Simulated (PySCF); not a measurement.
# SrF (SMILES [F][Sr]): UCCSD(T)/def2-TZVPP (core potential)

What is the vertical doublet–quartet gap of SrF at UCCSD(T)/def2-TZVPP (core potential)? The job is set up through a Python script.

The calculation is run with PySCF 2.14.0.

8 further runs of the same task are left out: 3 that didn't finish, 5 set aside as unsound or not needed.

## 1. Starting point

The species is SrF (2 atoms), meant as a doublet with charge 0. SMILES: `[F][Sr]`. The coordinates come from a PBE0-D4/def2-TZVP relaxation.

Bond lengths: F1–Sr2 2.082 Å.

## 2. A single-point energy at UCCSD(T)/def2-TZVPP (core potential)

Contents of job.py:

```python
from pyscf import gto, scf, cc

mol = gto.M(
    atom='''
F    0.000000   0.000000  -0.069330
Sr   0.000000   0.000000   2.012350
''',
    verbose=3,
    max_memory=1860,
    basis='def2-tzvpp',
    spin=1,
    ecp={'Sr': 'def2-svp'},
)

mf = scf.UHF(mol)
mf.conv_tol = 1e-10
mf.kernel()
if not mf.converged:
    mf = mf.newton().run(mf.mo_coeff, mf.mo_occ)

mycc = cc.CCSD(mf, frozen=1)
mycc.kernel()
e_t = mycc.ccsd_t()
etot = mycc.e_tot + e_t
print('E(%s) = %.9f' % ('CCSD(T)', etot))
```

The run is started by

```sh
OMP_NUM_THREADS=1 python job.py
```

Output:

```text
converged SCF energy = -129.906478275823  <S^2> = 0.75039056  2S+1 = 2.0003905
E(UCCSD) = -130.3741846943412  E_corr = -0.467706418517766
UCCSD(T) correction = -0.0127989465170674
E(CCSD(T)) = -130.386983641
```

It took 51 s on 1 thread of Arm Neoverse V2, shared host; peak memory 1.1 GiB.

## 3. The quartet, same level

Contents of job.py:

```python
from pyscf import gto, cc

molecule = gto.M(
    atom='''
F      0.000000     0.000000    -0.131015
Sr     0.000000     0.000000     3.802790
''',
    max_memory=1860,
    verbose=4,
    unit='bohr',
    basis='def2-tzvpp',
    spin=3,
    ecp={'Sr': 'def2-svp'},
)

hf = molecule.UHF()
hf.conv_tol = 1e-10
hf.kernel()
if not hf.converged:
    hf = hf.newton().run(hf.mo_coeff, hf.mo_occ)

mycc = cc.CCSD(hf, frozen=1)
mycc.kernel()
e_t = mycc.ccsd_t()
e_tot = mycc.e_tot + e_t
print(f'total energy: {e_tot:.8f} hartree')
```

The run is started by

```sh
OMP_NUM_THREADS=1 python job.py
```

Output:

```text
PySCF version 2.14.0

[INPUT] num. atoms = 2
[INPUT] num. electrons = 19
[INPUT] charge = 0
[INPUT] spin (= nelec alpha-beta = 2S) = 3
[INPUT] symmetry False subgroup None
[INPUT] Mole.unit = bohr
[INPUT] Symbol           X                Y                Z      unit          X                Y                Z       unit  Magmom
[INPUT]  1 F      0.000000000000   0.000000000000  -0.069330152289 AA    0.000000000000   0.000000000000  -0.131015000000 Bohr   0.0
[INPUT]  2 Sr     0.000000000000   0.000000000000   2.012349805914 AA    0.000000000000   0.000000000000   3.802790000000 Bohr   0.0

nuclear repulsion = 22.8786124375763
number of shells = 25
number of NR pGTOs = 106
number of NR cGTOs = 71
basis = def2-tzvpp
ecp = {'Sr': 'def2-svp'}

******** <class 'pyscf.scf.uhf.UHF'> ********
method = UHF
initial guess = minao
damping factor = 0
level_shift factor = 0
DIIS = <class 'pyscf.scf.diis.CDIIS'>
diis_start_cycle = 1
diis_space = 8
diis_damp = 0
SCF conv_tol = 1e-10
SCF conv_tol_grad = None
SCF max_cycles = 50
direct_scf = True
direct_scf_tol = 1e-13
number electrons alpha = 11  beta = 8
Set gradient conv threshold to 1e-05
init E= -127.920780475861

[... the frontier-level lines of each cycle are left out ...]



cycle= 1 E= -129.628160960924  delta_E= -1.71  |g|= 0.283  |ddm|= 1.75


cycle= 2 E= -129.664188410703  delta_E= -0.036  |g|= 0.089  |ddm|= 0.423
cycle= 3 E= -129.668357766211  delta_E= -0.00417  |g|= 0.0307  |ddm|= 0.131
cycle= 4 E= -129.669319684937  delta_E= -0.000962  |g|= 0.00903  |ddm|= 0.0746
cycle= 5 E= -129.669589216528  delta_E= -0.00027  |g|= 0.00426  |ddm|= 0.0403
cycle= 6 E= -129.669711223852  delta_E= -0.000122  |g|= 0.00209  |ddm|= 0.0266
cycle= 7 E= -129.669754457316  delta_E= -4.32e-05  |g|= 0.000942  |ddm|= 0.0181
cycle= 8 E= -129.669764385562  delta_E= -9.93e-06  |g|= 0.000389  |ddm|= 0.0102
cycle= 9 E= -129.669765933765  delta_E= -1.55e-06  |g|= 0.000173  |ddm|= 0.00396
cycle= 10 E= -129.66976622157  delta_E= -2.88e-07  |g|= 8.34e-05  |ddm|= 0.00151
cycle= 11 E= -129.669766288031  delta_E= -6.65e-08  |g|= 3.31e-05  |ddm|= 0.000852
cycle= 12 E= -129.669766295649  delta_E= -7.62e-09  |g|= 7.77e-06  |ddm|= 0.000304
cycle= 13 E= -129.669766295897  delta_E= -2.48e-10  |g|= 2.5e-06  |ddm|= 6.36e-05
cycle= 14 E= -129.669766295915  delta_E= -1.82e-11  |g|= 1.09e-06  |ddm|= 1.13e-05
Extra cycle  E= -129.66976629592  delta_E= -4.83e-12  |g|= 6.61e-07  |ddm|= 4.54e-06
converged SCF energy = -129.66976629592  <S^2> = 3.7543695  2S+1 = 4.0021841

******** <class 'pyscf.cc.uccsd.UCCSD'> ********
CC2 = 0
CCSD nocc = (np.int64(10), np.int64(7)), nmo = (70, 70)
frozen orbitals 1
max_cycle = 50
direct = 0
conv_tol = 1e-07
conv_tol_normt = 1e-06
diis_space = 6
diis_start_cycle = 0
diis_start_energy_diff = 1e+09
Init t2, MP2 energy = -0.383485165053734
Init E_corr(UCCSD) = -0.383485165054921
cycle = 1  E_corr(UCCSD) = -0.401884845440419  dE = -0.0183996804  norm(t1,t2) = 0.0554266
cycle = 2  E_corr(UCCSD) = -0.407377733711155  dE = -0.00549288827  norm(t1,t2) = 0.0226583
cycle = 3  E_corr(UCCSD) = -0.409433975397301  dE = -0.00205624169  norm(t1,t2) = 0.0137014
cycle = 4  E_corr(UCCSD) = -0.409793742105477  dE = -0.000359766708  norm(t1,t2) = 0.00558274
cycle = 5  E_corr(UCCSD) = -0.409459863534434  dE = 0.000333878571  norm(t1,t2) = 0.00299939
cycle = 6  E_corr(UCCSD) = -0.409548909700753  dE = -8.90461663e-05  norm(t1,t2) = 0.00108941
cycle = 7  E_corr(UCCSD) = -0.409584482607063  dE = -3.55729063e-05  norm(t1,t2) = 0.000443085
cycle = 8  E_corr(UCCSD) = -0.409579448714552  dE = 5.03389251e-06  norm(t1,t2) = 0.000220527
cycle = 9  E_corr(UCCSD) = -0.409568446978366  dE = 1.10017362e-05  norm(t1,t2) = 0.000138469
cycle = 10  E_corr(UCCSD) = -0.409567367929136  dE = 1.07904923e-06  norm(t1,t2) = 7.74726e-05
cycle = 11  E_corr(UCCSD) = -0.409567736844466  dE = -3.6891533e-07  norm(t1,t2) = 5.11159e-05
cycle = 12  E_corr(UCCSD) = -0.40956858500602  dE = -8.48161554e-07  norm(t1,t2) = 2.72678e-05
cycle = 13  E_corr(UCCSD) = -0.409568879682175  dE = -2.94676155e-07  norm(t1,t2) = 1.43396e-05
cycle = 14  E_corr(UCCSD) = -0.409568794077721  dE = 8.56044534e-08  norm(t1,t2) = 9.05674e-06
cycle = 15  E_corr(UCCSD) = -0.409568622970703  dE = 1.71107018e-07  norm(t1,t2) = 5.46403e-06
cycle = 16  E_corr(UCCSD) = -0.409568540177847  dE = 8.27928563e-08  norm(t1,t2) = 3.16926e-06
cycle = 17  E_corr(UCCSD) = -0.409568528776674  dE = 1.14011732e-08  norm(t1,t2) = 1.95663e-06
cycle = 18  E_corr(UCCSD) = -0.409568554670978  dE = -2.58943039e-08  norm(t1,t2) = 1.18677e-06
cycle = 19  E_corr(UCCSD) = -0.409568570028484  dE = -1.53575063e-08  norm(t1,t2) = 7.7707e-07
UCCSD converged
E(UCCSD) = -130.0793348659486  E_corr = -0.4095685700284838
UCCSD(T) correction = -0.00876525208329
total energy: -130.08810012 hartree
```

It took 59 s on 1 thread of Arm Neoverse V2, shared host; peak memory 1.1 GiB.

## 4. Results

Level: UCCSD(T)/def2-TZVPP (core potential), 1 core orbital frozen.

| quantity | value |
| --- | --- |
| doublet: total energy | -130.38698 Eh |
| doublet: dipole moment (Hartree–Fock density) | 3.08 D |
| doublet: HOMO energy (Hartree–Fock orbitals) (highest over α and β) | -5.23 eV |
| doublet: LUMO energy (Hartree–Fock orbitals) (lowest over α and β) | 0.08 eV |
| doublet: correlation energy (1 core orbital frozen) | -480.5 mEh |
| doublet: (T) correction | -12.80 mEh |
| doublet: ⟨S²⟩ of the reference determinant | 0.750 |
| doublet: T1 diagnostic | 0.018 |
| quartet: total energy | -130.08810 Eh |
| quartet: dipole moment (Hartree–Fock density) | 2.75 D |
| quartet: HOMO energy (Hartree–Fock orbitals) (highest over α and β) | -3.86 eV |
| quartet: LUMO energy (Hartree–Fock orbitals) (lowest over α and β) | -2.88 eV |
| quartet: correlation energy (1 core orbital frozen) | -418.3 mEh |
| quartet: (T) correction | -8.77 mEh |
| quartet: ⟨S²⟩ of the reference determinant | 3.754 |
| quartet: T1 diagnostic | 0.014 |
| vertical energy of the quartet above the doublet | 8.133 eV |

**Reading.** At this shape the quartet lies 8.13 eV (188 kcal/mol) above the doublet. The triples (doublet) make up 2.7 % of the correlation energy. The triples (quartet) make up 2.1 % of the correlation energy.
